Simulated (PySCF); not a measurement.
# CCSD(T)/STO-3G run of NBrO (nitrosyl bromide)

Aim: the vertical ionisation energy of NBrO (nitrosyl bromide) at CCSD(T)/STO-3G, from 2 runs. 

The calculation is run with PySCF 2.14.0.

6 further runs of the same task are left out: 6 set aside as unsound or not needed.

**1. The molecule**

NBrO: 3 atoms, total charge 0, spin state singlet. SMILES: `O=NBr`. The coordinates come from a PBE0-D4/def2-TZVP relaxation.

Bond lengths: O1–N2 1.126 Å, N2–Br3 2.117 Å. Angles: O1–N2–Br3 114.9°.

**2. The energy at CCSD(T)/STO-3G**

Input file run.py:

```python
# nitrosyl bromide
from pyscf import gto, cc

mol = gto.M(
    atom=[
    ('O', (0.941780, -0.646800, 0.448530)),
    ('N', (-0.044940, -0.636480, -0.092930)),
    ('Br', (-0.896840, 1.283280, -0.355590)),
],
    verbose=3,
    max_memory=1860,
    spin=0,
    charge=0,
    basis='sto-3g',
)

mf = mol.RHF()
mf.conv_tol = 1e-10
mf.kernel()
if not mf.converged:
    mf = mf.newton().run(mf.mo_coeff, mf.mo_occ)

mycc = cc.CCSD(mf, frozen=11)
mycc.kernel()
e_t = mycc.ccsd_t()
e_final = mycc.e_tot + e_t
print('Final energy', e_final)
```

Launch:

```
OMP_NUM_THREADS=1 python run.py
```

Output:

```text
converged SCF energy = -2672.14257085671
E(CCSD) = -2672.308549978314  E_corr = -0.1659791216055343
CCSD(T) correction = -0.00772850066381056
Final energy -2672.316278478978
```

Wall time 0.74 s (1 thread of Arm Neoverse V2, shared host); peak memory 0.12 GiB.

**3. The doublet cation**

Input file start.xyz:

```xyz
3
BrNO
O      0.941780    -0.646800     0.448530
N     -0.044940    -0.636480    -0.092930
Br    -0.896840     1.283280    -0.355590
```

Input file input.py:

```python
from pyscf import gto, scf, cc

mol = gto.M(
    atom='start.xyz',
    verbose=3,
    spin=1,
    charge=1,
    max_memory=1860,
    basis='sto-3g',
)

myscf = scf.UHF(mol)
myscf.conv_tol = 1e-10
myscf.kernel()
if not myscf.converged:
    myscf = myscf.newton().run(myscf.mo_coeff, myscf.mo_occ)

mycc = cc.CCSD(myscf, frozen=11)
mycc.kernel()
e_t = mycc.ccsd_t()
e_tot = mycc.e_tot + e_t
print(f'total energy: {e_tot:.8f} hartree')
```

Launch:

```
OMP_NUM_THREADS=1 python input.py
```

Output:

```text
SCF not converged.
SCF energy = -2671.87508451647 after 50 cycles  <S^2> = 1.0727286  2S+1 = 2.3001988
converged SCF energy = -2671.88106130948  <S^2> = 1.0365599  2S+1 = 2.2685324
E(UCCSD) = -2672.046854120002  E_corr = -0.1657928105206664
UCCSD(T) correction = -0.00612736056161516
total energy: -2672.05298148 hartree
```

It took 1.2 s on 1 thread of Arm Neoverse V2, shared host; peak memory 0.12 GiB.

**4. Summary of results**

At CCSD(T)/STO-3G, 11 core orbitals frozen:

| quantity | value |
| --- | --- |
| singlet NBrO: total energy | -2672.31628 Eh |
| singlet NBrO: dipole moment (Hartree–Fock density) | 1.68 D |
| singlet NBrO: HOMO energy (Hartree–Fock orbitals) | -7.96 eV |
| singlet NBrO: LUMO energy (Hartree–Fock orbitals) | 4.75 eV |
| singlet NBrO: HOMO–LUMO gap (Hartree–Fock orbitals) | 12.71 eV |
| singlet NBrO: correlation energy (11 core orbitals frozen) | -173.7 mEh |
| singlet NBrO: (T) correction | -7.73 mEh |
| singlet NBrO: T1 diagnostic | 0.015 |
| doublet cation: total energy | -2672.05298 Eh |
| doublet cation: HOMO energy (Hartree–Fock orbitals) (highest over α and β) | -17.05 eV |
| doublet cation: LUMO energy (Hartree–Fock orbitals) (lowest over α and β) | -6.37 eV |
| doublet cation: correlation energy (11 core orbitals frozen) | -171.9 mEh |
| doublet cation: (T) correction | -6.13 mEh |
| doublet cation: ⟨S²⟩ of the reference determinant | 1.037 |
| doublet cation: T1 diagnostic | 0.052 |
| vertical ionisation energy (to the doublet cation) | 7.165 eV |

The vertical ionisation energy comes to 7.16 eV (165 kcal/mol). In a minimal basis such a difference can be off by several eV, whatever the method. Mulliken charges (singlet NBrO) of the mean-field density run from -0.12 on Br3 to +0.14 on N2; they depend strongly on the basis. The triples (singlet NBrO) make up 4.4 % of the correlation energy. ⟨S²⟩ (doublet cation) is 1.04 where a pure doublet has 0.75: the reference is spin-contaminated. The T1 diagnostic (doublet cation) of 0.052 is above the customary mark for such species, so a single reference may not serve.
